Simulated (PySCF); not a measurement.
# B₂Cl₂F₂H₂Si: core binding energies at several levels of theory

How much do the core binding energies of B₂Cl₂F₂H₂Si (`FB(F)[SiH2]B(Cl)Cl`) depend on the level of theory, and what does each level cost?

The runs use PySCF 2.14.0, with density-fitted response routines of our own; the level of theory stands in each step. All values are computed, except where a source is named. Atoms count from 0, in the outputs and in this text.

## Step 1: The starting structure

9 atoms, charge 0, multiplicity 1; geometry from: GFN2-xTB. The atoms were then displaced at random by about 0.01 Å, so the start is not that level's minimum.

Bonds of the start (Å): F0–B1 1.29, B1–F2 1.32, B1–Si3 2.02, Si3–B4 1.98, B4–Cl5 1.73, B4–Cl6 1.72, Si3–H7 1.47, Si3–H8 1.48.

## Step 2: Relaxing the molecule at PBE0-D3(BJ)/def2-SVP

The job: settings as JSON, then the geometry in Å.

```
{"job": {"xc": "PBE0", "basis": "def2-SVP", "d3": "d3bj", "grid": 1, "shake": 0.01, "kind": "geom"}, "charge": 0, "multiplicity": 1}
F     -2.351900     0.758150    -0.775550
B     -1.645090    -0.237380    -0.369590
F     -2.080080    -1.384440    -0.868490
Si     0.005290    -0.039200     0.780390
B      1.586430     0.254200    -0.369040
Cl     2.079650     1.848210    -0.817430
Cl     2.514130    -1.057770    -0.980320
H     -0.193110     1.074880     1.726400
H      0.142490    -1.233810     1.639890
```

The run is started by

```console
> OMP_NUM_THREADS=1 python probes_run.py task.json out
```

One launch serves the whole session: the jobs run in the order shown.

The program printed:

```text
step   0  E = -1459.42209265  max force = 0.034598
step   1  E = -1459.42651488  max force = 0.009152
step   2  E = -1459.42667371  max force = 0.004764
step   3  E = -1459.42685354  max force = 0.000805
step   4  E = -1459.42686916  max force = 0.000308
step   5  E = -1459.42687501  max force = 0.000430
optimisation converged
```

It took 43 s on 1 thread of Arm Neoverse V1, shared host; peak memory 0.47 GiB.

Relaxation path:

| step | energy from step 0 (eV) | largest force component (eV/Å) |
| --- | --- | --- |
| 0 | 0.0000 | 1.7791 |
| 1 | -0.1203 | 0.4706 |
| 2 | -0.1247 | 0.2450 |
| 3 | -0.1296 | 0.0414 |
| 4 | -0.1300 | 0.0158 |
| 5 | -0.1301 | 0.0221 |

Distances of close pairs at the start and the end, largest changes first:

| bond | before (Å) | after (Å) | change (Å) |
| --- | --- | --- | --- |
| Si3–B4 | 1.977 | 2.022 | +0.045 |
| F0–B1 | 1.287 | 1.319 | +0.032 |
| B4–Cl6 | 1.719 | 1.748 | +0.029 |
| B4–Cl5 | 1.728 | 1.748 | +0.020 |
| Si3–H7 | 1.475 | 1.494 | +0.019 |
| Si3–H8 | 1.478 | 1.494 | +0.016 |
| B1–Si3 | 2.021 | 2.035 | +0.014 |
| B1–F2 | 1.324 | 1.319 | -0.005 |

The final coordinates are the input of the step that follows.

| at the end point | value |
| --- | --- |
| point group (found at 0.08 Å tolerance) | Cs |
| rotational constants (GHz, main isotopes) | 1.766, 0.799, 0.661 |
| dipole moment (D) | 0.82 |

## Step 3: Core-electron binding energies: SCAN, X2C

The job: settings as JSON, then the geometry in Å.

```
{"job": {"kind": "xps"}, "charge": 0, "multiplicity": 1}
F     -2.121922     1.013794    -0.839904
B     -1.450355    -0.039539    -0.417992
F     -1.771636    -1.200684    -0.955582
Si     0.066387     0.125223     0.928635
B      1.715513     0.399456    -0.208869
Cl     2.211244     2.008496    -0.677139
Cl     2.605757    -0.969284    -0.832339
H     -0.167300     1.299123     1.822729
H      0.176687    -1.131111     1.729720
```

With the program's defaults for keys left out, this is: delta-SCF UKS SCAN, pcX-2 on the ionised atom, pcseg-1 elsewhere, spin-free X2C.

The program printed:

```text
ground state, core basis on atom 0 (F), 151 functions
  cycle   1  E = -1463.83551267  |g| = 6.84e-01
  cycle   2  E = -1463.64870333  |g| = 1.29e+00
  cycle   3  E = -1463.90945169  |g| = 6.81e-02
  cycle   4  E = -1463.91024300  |g| = 4.48e-02
  cycle   5  E = -1463.91055631  |g| = 1.37e-02
  cycle   6  E = -1463.91059107  |g| = 3.13e-03
  cycle   7  E = -1463.91059113  |g| = 1.60e-03
  cycle   8  E = -1463.91059117  |g| = 4.24e-04
  E(ground) = -1463.94518648 Eh
hole in F 1s of atom 0
  cycle   1  E = -1437.52267128  |g| = 2.58e+00
  cycle   2  E = -1437.13726846  |g| = 2.21e+00
  cycle   3  E = -1438.23511057  |g| = 5.28e-01
  cycle   4  E = -1438.29036833  |g| = 4.50e-01
  cycle   5  E = -1438.40807316  |g| = 7.74e-02
  cycle   6  E = -1438.40956053  |g| = 4.64e-02
  cycle   7  E = -1438.41084751  |g| = 7.70e-03
  cycle   8  E = -1438.41087617  |g| = 4.22e-03
  cycle   9  E = -1438.41088753  |g| = 1.38e-03
  cycle  10  E = -1438.41088884  |g| = 3.71e-04
  E(ion) = -1438.45297481 Eh   <S^2> = 0.7566   hole on atom = 1.000   binding energy = 693.678 eV
ground state, core basis on atom 1 (B), 151 functions
  cycle   1  E = -1463.86536612  |g| = 1.21e-01
  cycle   2  E = -1463.86096370  |g| = 2.01e-01
  cycle   3  E = -1463.86736057  |g| = 1.29e-02
  cycle   4  E = -1463.86736101  |g| = 1.23e-02
  cycle   5  E = -1463.86738776  |g| = 1.40e-03
  cycle   6  E = -1463.86738660  |g| = 2.39e-04
  E(ground) = -1463.90116054 Eh
hole in B 1s of atom 1
  cycle   1  E = -1456.13921495  |g| = 1.16e+00
  cycle   2  E = -1453.99785543  |g| = 2.02e+00
  cycle   3  E = -1456.36702369  |g| = 4.61e-01
  cycle   4  E = -1456.50275692  |g| = 2.11e-01
  cycle   5  E = -1456.52632015  |g| = 1.26e-01
  cycle   6  E = -1456.53642731  |g| = 4.80e-02
  cycle   7  E = -1456.53727058  |g| = 2.22e-02
  cycle   8  E = -1456.53743337  |g| = 1.46e-02
  cycle   9  E = -1456.53763102  |g| = 2.78e-03
  cycle  10  E = -1456.53764121  |g| = 3.12e-03
  cycle  11  E = -1456.53765033  |g| = 2.03e-03
  cycle  12  E = -1456.53765148  |g| = 7.96e-04
  cycle  13  E = -1456.53765438  |g| = 3.83e-04
  E(ion) = -1456.57365800 Eh   <S^2> = 0.8652   hole on atom = 1.000   binding energy = 199.392 eV
ground state, core basis on atom 3 (Si), 162 functions
  cycle   1  E = -1463.95715321  |g| = 2.86e-01
  cycle   2  E = -1463.95714399  |g| = 3.80e-02
  cycle   3  E = -1463.95692230  |g| = 4.77e-02
  cycle   4  E = -1463.95728142  |g| = 1.02e-02
  cycle   5  E = -1463.95729649  |g| = 1.22e-03
  cycle   6  E = -1463.95729866  |g| = 3.57e-04
  E(ground) = -1463.94754069 Eh
hole in Si 1s of atom 3
  cycle   1  E = -1395.02431793  |g| = 4.35e+00
  cycle   2  E = -1395.14554307  |g| = 2.12e+00
  cycle   3  E = -1395.70265782  |g| = 8.12e-01
  cycle   4  E = -1395.99914704  |g| = 4.38e-01
  cycle   5  E = -1396.08096027  |g| = 1.32e-01
  cycle   6  E = -1396.08998694  |g| = 2.42e-02
  cycle   7  E = -1396.09020515  |g| = 1.61e-02
  cycle   8  E = -1396.09030868  |g| = 5.78e-03
  cycle   9  E = -1396.09032343  |g| = 1.33e-03
  cycle  10  E = -1396.09032559  |g| = 2.66e-04
  E(ion) = -1396.08749315 Eh   <S^2> = 0.7525   hole on atom = 1.000   binding energy = 1846.566 eV
hole in Si 2p of atom 3
  cycle   1  E = -1459.68101225  |g| = 1.24e+00
  cycle   2  E = -1459.53354662  |g| = 1.11e+00
  cycle   3  E = -1459.93723402  |g| = 3.60e-01
  cycle   4  E = -1459.99989350  |g| = 1.45e-01
  cycle   5  E = -1460.00869807  |g| = 4.01e-02
  cycle   6  E = -1460.00970274  |g| = 8.00e-03
  cycle   7  E = -1460.00973319  |g| = 4.96e-03
  cycle   8  E = -1460.00974214  |g| = 1.61e-03
  cycle   9  E = -1460.00974512  |g| = 1.85e-04
  E(ion) = -1460.01057243 Eh   <S^2> = 0.7522   hole on atom = 1.002   binding energy = 107.130 eV
  2p3/2 = 106.916 eV   2p1/2 = 107.538 eV
ground state, core basis on atom 4 (B), 151 functions
  cycle   1  E = -1463.86075203  |g| = 6.36e-02
  cycle   2  E = -1463.85915252  |g| = 8.59e-02
  cycle   3  E = -1463.86138213  |g| = 1.72e-02
  cycle   4  E = -1463.86147399  |g| = 3.50e-03
  cycle   5  E = -1463.86147375  |g| = 9.80e-04
  cycle   6  E = -1463.86147465  |g| = 1.68e-04
  E(ground) = -1463.89522070 Eh
hole in B 1s of atom 4
  cycle   1  E = -1456.13935977  |g| = 1.18e+00
  cycle   2  E = -1453.62174637  |g| = 2.31e+00
  cycle   3  E = -1456.46734663  |g| = 4.30e-01
  cycle   4  E = -1456.53298193  |g| = 2.92e-01
  cycle   5  E = -1456.57199695  |g| = 1.02e-01
  cycle   6  E = -1456.57711019  |g| = 2.98e-02
  cycle   7  E = -1456.57761938  |g| = 1.15e-02
  cycle   8  E = -1456.57769986  |g| = 7.77e-03
  cycle   9  E = -1456.57776395  |g| = 3.70e-03
  cycle  10  E = -1456.57778180  |g| = 2.82e-03
  cycle  11  E = -1456.57778931  |g| = 2.24e-03
  cycle  12  E = -1456.57778964  |g| = 5.54e-04
  cycle  13  E = -1456.57779292  |g| = 1.86e-04
  E(ion) = -1456.60703856 Eh   <S^2> = 0.8258   hole on atom = 1.000   binding energy = 198.322 eV
ground state, core basis on atom 5 (Cl), 162 functions
  cycle   1  E = -1464.05218612  |g| = 4.86e-01
  cycle   2  E = -1464.05214648  |g| = 5.97e-02
  cycle   3  E = -1464.05140003  |g| = 7.17e-02
  cycle   4  E = -1464.05253921  |g| = 1.74e-02
  cycle   5  E = -1464.05262836  |g| = 2.27e-03
  cycle   6  E = -1464.05262813  |g| = 6.34e-04
  cycle   7  E = -1464.05262956  |g| = 1.16e-04
  E(ground) = -1464.06762762 Eh
hole in Cl 1s of atom 5
  cycle   1  E = -1358.82197723  |g| = 5.47e+00
  cycle   2  E = -1358.91889584  |g| = 2.31e+00
  cycle   3  E = -1359.42684695  |g| = 1.03e+00
  cycle   4  E = -1359.95486230  |g| = 4.24e-01
  cycle   5  E = -1360.03580817  |g| = 2.40e-01
  cycle   6  E = -1360.06849077  |g| = 4.67e-02
  cycle   7  E = -1360.06915787  |g| = 2.70e-02
  cycle   8  E = -1360.06947604  |g| = 9.35e-03
  cycle   9  E = -1360.06950327  |g| = 2.83e-03
  cycle  10  E = -1360.06950713  |g| = 9.86e-04
  cycle  11  E = -1360.06950682  |g| = 2.64e-04
  E(ion) = -1360.09301961 Eh   <S^2> = 0.7521   hole on atom = 1.000   binding energy = 2829.293 eV
hole in Cl 2p of atom 5
  cycle   1  E = -1455.95822248  |g| = 1.70e+00
  cycle   2  E = -1455.65103990  |g| = 1.44e+00
  cycle   3  E = -1456.26489566  |g| = 4.67e-01
  cycle   4  E = -1456.38479121  |g| = 2.57e-01
  cycle   5  E = -1456.42181560  |g| = 7.78e-02
  cycle   6  E = -1456.42493448  |g| = 1.84e-02
  cycle   7  E = -1456.42505933  |g| = 1.07e-02
  cycle   8  E = -1456.42510145  |g| = 3.26e-03
  cycle   9  E = -1456.42510623  |g| = 7.99e-04
  cycle  10  E = -1456.42510522  |g| = 3.46e-04
  E(ion) = -1456.44935720 Eh   <S^2> = 0.7517   hole on atom = 1.001   binding energy = 207.304 eV
  2p3/2 = 206.720 eV   2p1/2 = 208.374 eV
```

Run time: 41 s. Hardware: 1 thread of Arm Neoverse V1, shared host; peak memory 0.55 GiB.

Binding energies by hole, beside the orbital energy of the ground state; the difference holds orbital relaxation and, for a density functional, its self-interaction error:

| hole | stands for | environment | ΔSCF (eV; 2p as the shell's mean) | −ε (eV) | ⟨S²⟩ |
| --- | --- | --- | --- | --- | --- |
| F1s on F0 | F0, F2 | fluorine bonded to B | 693.68 | 667.6 | 0.757 |
| B1s on B1 | B1 | boron bonded to 2 F, Si | 199.39 (doubtful) | 183.4 | 0.865 |
| Si1s on Si3 | Si3 | silicon bonded to 2 B, 2 H | 1846.57 | 1793.6 | 0.752 |
| Si2p on Si3 | Si3 | silicon bonded to 2 B, 2 H | 107.12 | 96.4 | 0.752 |
| B1s on B4 | B4 | boron bonded to 2 Cl, Si | 198.32 | 183.2 | 0.826 |
| Cl1s on Cl5 | Cl5, Cl6 | chlorine bonded to B | 2829.29 | 2764.4 | 0.752 |
| Cl2p on Cl5 | Cl5, Cl6 | chlorine bonded to B | 207.27 | 194.3 | 0.752 |

Each hole run stands for the others of its class of like atoms.

Doubtful: the ion did not converge, its hole moved, or its ⟨S²⟩ is well above 0.75.

With the spin-orbit splitting: Si3 2p3/2 106.92, 2p1/2 107.54 eV; Cl5 2p3/2 206.72, 2p1/2 208.37 eV. The table gives each 2p level as the mean over the whole 2p shell (two parts 2p3/2, one part 2p1/2), which differs a little from the single hole in the log.

## Step 4: X-ray photoelectron lines: B3LYP, X2C

Settings changed since step 3:

```diff
@@ -1,2 +1,2 @@
-{"job": {"kind": "xps"}, "charge": 0, "multiplicity": 1}
+{"job": {"kind": "xps", "xc": "B3LYP"}, "charge": 0, "multiplicity": 1}
 F     -2.121922     1.013794    -0.839904
```

Level: delta-SCF UKS B3LYP, pcX-2 on the ionised atom, pcseg-1 elsewhere, spin-free X2C.

The program printed:

```text
ground state, core basis on atom 0 (F), 151 functions
  cycle   1  E = -1463.86888076  |g| = 6.71e-01
  cycle   2  E = -1463.73710238  |g| = 1.13e+00
  cycle   3  E = -1463.94933194  |g| = 4.10e-02
  cycle   4  E = -1463.94956982  |g| = 3.11e-02
  cycle   5  E = -1463.94972800  |g| = 8.84e-03
  cycle   6  E = -1463.94974093  |g| = 1.29e-03
  cycle   7  E = -1463.94974291  |g| = 3.45e-04
  E(ground) = -1463.94950966 Eh
hole in F 1s of atom 0
  cycle   1  E = -1437.57278137  |g| = 2.60e+00
  cycle   2  E = -1437.55813179  |g| = 2.10e+00
  cycle   3  E = -1438.42293408  |g| = 3.53e-01
  cycle   4  E = -1438.43036757  |g| = 3.17e-01
  cycle   5  E = -1438.46778507  |g| = 3.05e-02
  cycle   6  E = -1438.46810766  |g| = 1.31e-02
  cycle   7  E = -1438.46821374  |g| = 3.67e-03
  cycle   8  E = -1438.46822035  |g| = 1.07e-03
  cycle   9  E = -1438.46822094  |g| = 2.87e-04
  E(ion) = -1438.46802791 Eh   <S^2> = 0.7544   hole on atom = 1.000   binding energy = 693.386 eV
ground state, core basis on atom 1 (B), 151 functions
  cycle   1  E = -1463.90160556  |g| = 7.60e-02
  cycle   2  E = -1463.90051703  |g| = 1.08e-01
  cycle   3  E = -1463.90236259  |g| = 7.46e-03
  cycle   4  E = -1463.90236874  |g| = 5.06e-03
  cycle   5  E = -1463.90237043  |g| = 6.15e-04
  cycle   6  E = -1463.90237013  |g| = 8.52e-05
  E(ground) = -1463.90212127 Eh
hole in B 1s of atom 1
  cycle   1  E = -1456.16113501  |g| = 1.16e+00
  cycle   2  E = -1454.24698813  |g| = 1.90e+00
  cycle   3  E = -1456.40122221  |g| = 4.63e-01
  cycle   4  E = -1456.55383547  |g| = 1.05e-01
  cycle   5  E = -1456.55774356  |g| = 7.07e-02
  cycle   6  E = -1456.56015090  |g| = 2.74e-02
  cycle   7  E = -1456.56058631  |g| = 9.04e-03
  cycle   8  E = -1456.56065372  |g| = 4.03e-03
  cycle   9  E = -1456.56066874  |g| = 1.78e-03
  cycle  10  E = -1456.56067604  |g| = 7.23e-04
  cycle  11  E = -1456.56068027  |g| = 7.13e-04
  cycle  12  E = -1456.56068163  |g| = 3.78e-04
  E(ion) = -1456.56048751 Eh   <S^2> = 0.7844   hole on atom = 1.000   binding energy = 199.776 eV
ground state, core basis on atom 3 (Si), 162 functions
  cycle   1  E = -1463.96227685  |g| = 1.63e-01
  cycle   2  E = -1463.96227289  |g| = 4.09e-02
  cycle   3  E = -1463.96223039  |g| = 3.98e-02
  cycle   4  E = -1463.96247898  |g| = 7.43e-03
  cycle   5  E = -1463.96248587  |g| = 5.78e-04
  cycle   6  E = -1463.96248418  |g| = 1.40e-04
  E(ground) = -1463.96222699 Eh
hole in Si 1s of atom 3
  cycle   1  E = -1395.06883269  |g| = 4.39e+00
  cycle   2  E = -1395.40562274  |g| = 2.01e+00
  cycle   3  E = -1395.95036831  |g| = 6.21e-01
  cycle   4  E = -1396.10185147  |g| = 3.25e-01
  cycle   5  E = -1396.14995077  |g| = 8.86e-02
  cycle   6  E = -1396.15388466  |g| = 9.13e-03
  cycle   7  E = -1396.15392423  |g| = 4.92e-03
  cycle   8  E = -1396.15393643  |g| = 1.29e-03
  cycle   9  E = -1396.15393652  |g| = 2.17e-04
  E(ion) = -1396.15365512 Eh   <S^2> = 0.7518   hole on atom = 1.000   binding energy = 1845.165 eV
hole in Si 2p of atom 3
  cycle   1  E = -1459.69521548  |g| = 1.23e+00
  cycle   2  E = -1459.68976232  |g| = 9.97e-01
  cycle   3  E = -1459.99780151  |g| = 2.40e-01
  cycle   4  E = -1460.02346278  |g| = 1.07e-01
  cycle   5  E = -1460.02851777  |g| = 2.49e-02
  cycle   6  E = -1460.02888377  |g| = 3.54e-03
  cycle   7  E = -1460.02889100  |g| = 1.08e-03
  cycle   8  E = -1460.02889036  |g| = 6.72e-04
  cycle   9  E = -1460.02889153  |g| = 1.29e-04
  E(ion) = -1460.02857206 Eh   <S^2> = 0.7524   hole on atom = 1.002   binding energy = 107.040 eV
  2p3/2 = 106.837 eV   2p1/2 = 107.455 eV
ground state, core basis on atom 4 (B), 151 functions
  cycle   1  E = -1463.89497002  |g| = 4.01e-02
  cycle   2  E = -1463.89470816  |g| = 3.97e-02
  cycle   3  E = -1463.89514301  |g| = 1.25e-02
  cycle   4  E = -1463.89518662  |g| = 1.54e-03
  cycle   5  E = -1463.89518879  |g| = 3.21e-04
  E(ground) = -1463.89461362 Eh
hole in B 1s of atom 4
  cycle   1  E = -1456.15805882  |g| = 1.18e+00
  cycle   2  E = -1453.93752129  |g| = 2.22e+00
  cycle   3  E = -1456.50820208  |g| = 3.87e-01
  cycle   4  E = -1456.58910306  |g| = 1.63e-01
  cycle   5  E = -1456.53619666  |g| = 5.58e-01
  cycle   6  E = -1456.60188548  |g| = 1.06e-01
  cycle   7  E = -1456.45869888  |g| = 7.71e-01
  cycle   8  E = -1456.58809880  |g| = 2.99e-01
  cycle   9  E = -1456.58402181  |g| = 3.27e-01
  cycle  10  E = -1456.60141050  |g| = 1.67e-01
[... 30 cycles left out ...]
  cycle  41  E = -1456.52031881  |g| = 5.89e-01
  cycle  42  E = -1456.60086496  |g| = 4.83e-02
  cycle  43  E = -1456.59999339  |g| = 5.48e-02
  cycle  44  E = -1456.60414519  |g| = 4.15e-02
  cycle  45  E = -1456.46710683  |g| = 7.52e-01
  cycle  46  E = -1456.38288984  |g| = 9.41e-01
  cycle  47  E = -1456.36651657  |g| = 9.72e-01
  cycle  48  E = -1456.45766647  |g| = 7.75e-01
  cycle  49  E = -1456.42399323  |g| = 8.53e-01
  cycle  50  E = -1456.50924449  |g| = 6.34e-01
hole again with damping 0.5
  cycle   1  E = -1456.15805882  |g| = 1.18e+00
  cycle   2  E = -1453.93752129  |g| = 2.22e+00
  cycle   3  E = -1455.42809313  |g| = 1.28e+00
  cycle   4  E = -1456.20475189  |g| = 8.74e-01
  cycle   5  E = -1456.40059154  |g| = 5.75e-01
  cycle   6  E = -1455.23915646  |g| = 1.63e+00
  cycle   7  E = -1456.57941960  |g| = 1.90e-01
  cycle   8  E = -1456.59569555  |g| = 8.59e-02
  cycle   9  E = -1456.60083519  |g| = 8.73e-03
  cycle  10  E = -1456.60100316  |g| = 6.67e-03
[... 60 cycles left out ...]
  cycle  71  E = -1456.54318737  |g| = 5.01e-01
  cycle  72  E = -1456.56071223  |g| = 4.30e-01
  cycle  73  E = -1456.60595536  |g| = 4.55e-02
  cycle  74  E = -1456.59954110  |g| = 7.89e-02
  cycle  75  E = -1456.57244114  |g| = 3.84e-01
  cycle  76  E = -1456.59010383  |g| = 2.75e-01
  cycle  77  E = -1456.60353073  |g| = 3.32e-02
  cycle  78  E = -1456.37381918  |g| = 9.46e-01
  cycle  79  E = -1456.13223875  |g| = 1.30e+00
  cycle  80  E = -1456.25653675  |g| = 1.14e+00
hole again, all orbitals by overlap
  cycle   1  E = -1456.15805882  |g| = 1.18e+00
  cycle   2  E = -1455.49924489  |g| = 1.38e+00
  cycle   3  E = -1456.51739517  |g| = 3.66e-01
  cycle   4  E = -1456.56091801  |g| = 2.78e-01
  cycle   5  E = -1456.58067209  |g| = 1.86e-01
  cycle   6  E = -1456.53920830  |g| = 3.45e-01
  cycle   7  E = -1456.60073869  |g| = 1.48e-02
  cycle   8  E = -1456.60102400  |g| = 1.06e-02
  cycle   9  E = -1456.60223492  |g| = 3.96e-02
  cycle  10  E = -1456.60161047  |g| = 2.44e-02
[... 60 cycles left out ...]
  cycle  71  E = -1456.60079837  |g| = 2.78e-02
  cycle  72  E = -1456.60364596  |g| = 5.75e-02
  cycle  73  E = -1456.60152037  |g| = 1.42e-02
  cycle  74  E = -1456.60194790  |g| = 9.59e-03
  cycle  75  E = -1456.57093533  |g| = 3.83e-01
  cycle  76  E = -1456.59593702  |g| = 2.17e-01
  cycle  77  E = -1456.37455125  |g| = 9.54e-01
  cycle  78  E = -1456.34471868  |g| = 1.01e+00
  cycle  79  E = -1456.36003376  |g| = 9.82e-01
  cycle  80  E = -1456.47733729  |g| = 7.16e-01
  E(ion) = -1456.47673635 Eh   <S^2> = 0.7700   hole on atom = 0.665   binding energy = 201.851 eV
ground state, core basis on atom 5 (Cl), 162 functions
  cycle   1  E = -1464.08384756  |g| = 2.64e-01
  cycle   2  E = -1464.08400124  |g| = 4.03e-02
  cycle   3  E = -1464.08402181  |g| = 2.35e-02
  cycle   4  E = -1464.08409865  |g| = 6.17e-03
  cycle   5  E = -1464.08411180  |g| = 8.62e-04
  cycle   6  E = -1464.08411503  |g| = 1.82e-04
  E(ground) = -1464.08375631 Eh
hole in Cl 1s of atom 5
  cycle   1  E = -1358.94714674  |g| = 5.52e+00
  cycle   2  E = -1359.39230462  |g| = 2.16e+00
  cycle   3  E = -1359.92370259  |g| = 7.46e-01
  cycle   4  E = -1360.13608726  |g| = 3.17e-01
  cycle   5  E = -1360.18840418  |g| = 1.35e-01
  cycle   6  E = -1360.19827139  |g| = 1.79e-02
  cycle   7  E = -1360.19841299  |g| = 8.93e-03
  cycle   8  E = -1360.19845078  |g| = 1.99e-03
  cycle   9  E = -1360.19845211  |g| = 5.34e-04
  cycle  10  E = -1360.19845192  |g| = 1.98e-04
  E(ion) = -1360.19812147 Eh   <S^2> = 0.7512   hole on atom = 1.000   binding energy = 2826.872 eV
hole in Cl 2p of atom 5
  cycle   1  E = -1456.01357821  |g| = 1.66e+00
  cycle   2  E = -1456.00500928  |g| = 1.25e+00
  cycle   3  E = -1456.42393833  |g| = 2.85e-01
  cycle   4  E = -1456.46239674  |g| = 1.63e-01
  cycle   5  E = -1456.47792770  |g| = 3.91e-02
  cycle   6  E = -1456.47868108  |g| = 7.17e-03
  cycle   7  E = -1456.47870327  |g| = 2.60e-03
  cycle   8  E = -1456.47870572  |g| = 9.58e-04
  cycle   9  E = -1456.47870651  |g| = 2.81e-04
  E(ion) = -1456.47833752 Eh   <S^2> = 0.7520   hole on atom = 1.001   binding energy = 206.954 eV
  2p3/2 = 206.319 eV   2p1/2 = 207.969 eV
```

Wall time 2.8 min (1 thread of Arm Neoverse V1, shared host); peak memory 0.67 GiB.

Why it failed: The run did not converge. Numbers from the part that failed are no properties of the molecule.

[end of part 1 of 4]
